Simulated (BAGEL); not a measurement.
# BN2H5O (SMILES NB(N)O): B3LYP/cc-pVDZ (density fitting with qzvpp-jkfit)

Aim: the energy change on altering one bond length of BN2H5O at B3LYP/cc-pVDZ (density fitting with qzvpp-jkfit), from 2 runs. 

Program for the calculation: BAGEL 1.2.2.

1 further run of the same task is left out (set aside as unsound or not needed).

### 1 The molecule

The species is BN2H5O (9 atoms), meant as a singlet with charge 0. As SMILES, `NB(N)O`. Geometry: relaxed at PBE0-D4/def2-TZVP.

Bond lengths: N1–B2 1.423 Å, B2–N3 1.415 Å, B2–O4 1.383 Å, N1–H5 1.003 Å, N1–H6 1.003 Å, N3–H7 1.003 Å, N3–H8 1.002 Å, O4–H9 0.957 Å. Angles: N1–B2–N3 121.8°, N1–B2–O4 121.9°, N3–B2–O4 116.3°, B2–N1–H5 123.7°, B2–N1–H6 123.0°, B2–N3–H7 121.0°, B2–N3–H8 124.5°, B2–O4–H9 113.8°, H5–N1–H6 113.3°, H7–N3–H8 114.5°.

### 2 The energy at B3LYP/cc-pVDZ (density fitting with qzvpp-jkfit)

calc.json

```json
{ "bagel": [

{
  "title": "molecule",
  "basis": "cc-pvdz.json",
  "df_basis": "qzvpp-jkfit",
  "angstrom": "true",
  "geometry": [
    { "atom": "N", "xyz": [   -0.441600,    0.751400,   -0.892900 ] },
    { "atom": "B", "xyz": [   -0.082800,   -0.088000,    0.198400 ] },
    { "atom": "N", "xyz": [    1.187800,   -0.706100,    0.277100 ] },
    { "atom": "O", "xyz": [   -0.955400,   -0.345100,    1.240700 ] },
    { "atom": "H", "xyz": [   -1.333400,    1.201500,   -0.978200 ] },
    { "atom": "H", "xyz": [    0.177000,    0.949400,   -1.657000 ] },
    { "atom": "H", "xyz": [    1.428400,   -1.295400,    1.052100 ] },
    { "atom": "H", "xyz": [    1.910600,   -0.605300,   -0.408900 ] },
    { "atom": "H", "xyz": [   -1.802000,    0.091400,    1.151700 ] }
  ]
},
{
  "title": "ks",
  "xc_func": "b3lyp",
  "charge": 0
},
{
  "title": "print",
  "file": "orbitals.molden",
  "orbitals": "true"
}

]}
```

The basis set cc-pVDZ is read from a file made from the Basis Set Exchange's data (not shown).

Command:

```sh
$ BAGEL_NUM_THREADS=1 BAGEL calc.json > calc.out
```

Output:

```text
* using 1 threads per process

  ===============================================================
  ===============================================================

  *** Geometry ***

  { "atom" : "N", "xyz" : [     -0.834503,      1.419940,     -1.687336 ] },
  { "atom" : "B", "xyz" : [     -0.156469,     -0.166296,      0.374922 ] },
  { "atom" : "N", "xyz" : [      2.244617,     -1.334336,      0.523643 ] },
  { "atom" : "O", "xyz" : [     -1.805444,     -0.652144,      2.344583 ] },
  { "atom" : "H", "xyz" : [     -2.519761,      2.270506,     -1.848530 ] },
  { "atom" : "H", "xyz" : [      0.334482,      1.794106,     -3.131276 ] },
  { "atom" : "H", "xyz" : [      2.699285,     -2.447951,      1.988181 ] },
  { "atom" : "H", "xyz" : [      3.610511,     -1.143851,     -0.772709 ] },
  { "atom" : "H", "xyz" : [     -3.405286,      0.172721,      2.176398 ] },

  Number of auxiliary basis functions:      396

  Since a DF basis is specified, we compute 2- and 3-index integrals:
    o Being stored without compression. Storage requirement is 0.021 GB

  Number of basis functions:       81
  Number of electrons      :       32

    * METHOD: MOLECULE                             0.21

  *** Kohn-Sham DFT ***

    * Removing 16532 points whose weight is below 1.00e-10
    * Grid points: 117622

  === Nuclear Repulsion ===
   117.0021557346

       - DIIS with orbital gradients will be used.

  === KS iteration (b3lyp / cc-pvdz.json) ===
      0       -188.44149815          0.11264327           0.37
      1       -181.36776675          0.16774958           0.36
      2       -170.84171576          0.20702208           0.37
      3       -207.40774435          0.07867376           0.31
      4       -209.10803999          0.06896653           0.38
      5       -212.65634312          0.01152904           0.46
      6       -212.70169788          0.00830704           0.47
      7       -212.72901092          0.00266448           0.49
      8       -212.73241975          0.00068719           0.49
      9       -212.73257455          0.00032502           0.49
     10       -212.73262091          0.00015712           0.50
     11       -212.73262987          0.00004413           0.48
     12       -212.73263048          0.00002965           0.49
     13       -212.73263086          0.00000076           0.45
     14       -212.73263086          0.00000019           0.39
     15       -212.73263086          0.00000007           0.52
     16       -212.73263086          0.00000002           0.52
     17       -212.73263086          0.00000001           0.50
    * SCF iteration converged.

    * Permanent dipole moment:
           (    0.048240,    -0.384522,     0.585383) a.u.

    * METHOD: KS                                   8.66

    * METHOD: PRINT                                0.01

  ===============================================================
```

Run time: 9.3 s. Hardware: 1 thread of Intel Xeon 6975P-C (Granite Rapids), shared host; peak memory 0.43 GiB.

### 3 The distorted shape at the same level

calc.json

```json
{ "bagel": [

{
  "title": "molecule",
  "basis": "cc-pvdz.json",
  "df_basis": "qzvpp-jkfit",
  "angstrom": true,
  "geometry": [
    { "atom": "N", "xyz": [   -0.534400,    0.721697,   -0.778273 ] },
    { "atom": "B", "xyz": [   -0.175600,   -0.117703,    0.313027 ] },
    { "atom": "N", "xyz": [    1.095000,   -0.735803,    0.391727 ] },
    { "atom": "O", "xyz": [   -1.048200,   -0.374803,    1.355327 ] },
    { "atom": "H", "xyz": [   -1.426200,    1.171797,   -0.863573 ] },
    { "atom": "H", "xyz": [    0.177000,    0.949400,   -1.657000 ] },
    { "atom": "H", "xyz": [    1.335600,   -1.325103,    1.166727 ] },
    { "atom": "H", "xyz": [    1.817800,   -0.635003,   -0.294273 ] },
    { "atom": "H", "xyz": [   -1.894800,    0.061697,    1.266327 ] }
  ]
},
{
  "title": "ks",
  "xc_func": "b3lyp"
},
{
  "title": "print",
  "file": "orbitals.molden",
  "orbitals": true
}

]}
```

The basis set cc-pVDZ is read from a file made from the Basis Set Exchange's data (not shown).

Command:

```sh
$ BAGEL_NUM_THREADS=1 BAGEL calc.json > calc.out
```

Output:

```text
* using 1 threads per process

  ===============================================================
  ===============================================================

  *** Geometry ***

  { "atom" : "N", "xyz" : [     -1.009870,      1.363810,     -1.470723 ] },
  { "atom" : "B", "xyz" : [     -0.331836,     -0.222426,      0.591535 ] },
  { "atom" : "N", "xyz" : [      2.069250,     -1.390466,      0.740257 ] },
  { "atom" : "O", "xyz" : [     -1.980811,     -0.708275,      2.561197 ] },
  { "atom" : "H", "xyz" : [     -2.695127,      2.214375,     -1.631916 ] },
  { "atom" : "H", "xyz" : [      0.334482,      1.794106,     -3.131276 ] },
  { "atom" : "H", "xyz" : [      2.523918,     -2.504082,      2.204794 ] },
  { "atom" : "H", "xyz" : [      3.435144,     -1.199982,     -0.556095 ] },
  { "atom" : "H", "xyz" : [     -3.580653,      0.116590,      2.393011 ] },

  Number of auxiliary basis functions:      396

  Since a DF basis is specified, we compute 2- and 3-index integrals:
    o Being stored without compression. Storage requirement is 0.021 GB

  Number of basis functions:       81
  Number of electrons      :       32

    * METHOD: MOLECULE                             0.21

  *** Kohn-Sham DFT ***

    * Removing 16329 points whose weight is below 1.00e-10
    * Grid points: 117825

  === Nuclear Repulsion ===
   116.3357902956

       - DIIS with orbital gradients will be used.

  === KS iteration (b3lyp / cc-pvdz.json) ===
      0       -188.50772001          0.11203889           0.33
      1       -180.98209004          0.16689630           0.45
      2       -171.08922458          0.20565951           0.50
      3       -207.21496719          0.07782790           0.49
      4       -209.00453340          0.07018422           0.50
      5       -212.63681815          0.01172472           0.48
      6       -212.69017377          0.00810766           0.49
      7       -212.71664735          0.00243222           0.49
      8       -212.71957939          0.00052589           0.50
      9       -212.71967256          0.00024108           0.49
     10       -212.71967630          0.00023003           0.38
     11       -212.71969978          0.00004254           0.28
     12       -212.71970061          0.00001413           0.26
     13       -212.71970069          0.00000101           0.34
     14       -212.71970069          0.00000072           0.50
     15       -212.71970069          0.00000024           0.54
     16       -212.71970069          0.00000011           0.53
     17       -212.71970069          0.00000002           0.53
     18       -212.71970069          0.00000000           0.50
    * SCF iteration converged.

    * Permanent dipole moment:
           (    0.040228,    -0.387795,     0.596422) a.u.

    * METHOD: KS                                   9.20

    * METHOD: PRINT                                0.01

  ===============================================================
```

Wall time 9.9 s (1 thread of Intel Xeon 6975P-C (Granite Rapids), shared host); peak memory 0.43 GiB.

### 4 Outcome

At B3LYP/cc-pVDZ (density fitting with qzvpp-jkfit):

| quantity | value |
| --- | --- |
| first shape: total energy | -212.73263 Eh |
| first shape: dipole moment | 1.78 D |
| first shape: HOMO energy | -6.07 eV |
| first shape: LUMO energy | 1.28 eV |
| first shape: HOMO–LUMO gap | 7.35 eV |
| distorted shape: total energy | -212.71970 Eh |
| distorted shape: dipole moment | 1.81 D |
| distorted shape: HOMO energy | -6.03 eV |
| distorted shape: LUMO energy | 0.94 eV |
| distorted shape: HOMO–LUMO gap | 6.97 eV |
| energy change with the N1–H6 bond stretched from 1.003 to 1.153 Å | 0.352 eV |

**Reading.** With the N1–H6 bond stretched from 1.003 to 1.153 Å the energy rises by 0.35 eV (8.1 kcal/mol). The first shape isn't relaxed at this level, so the change isn't measured from a minimum.
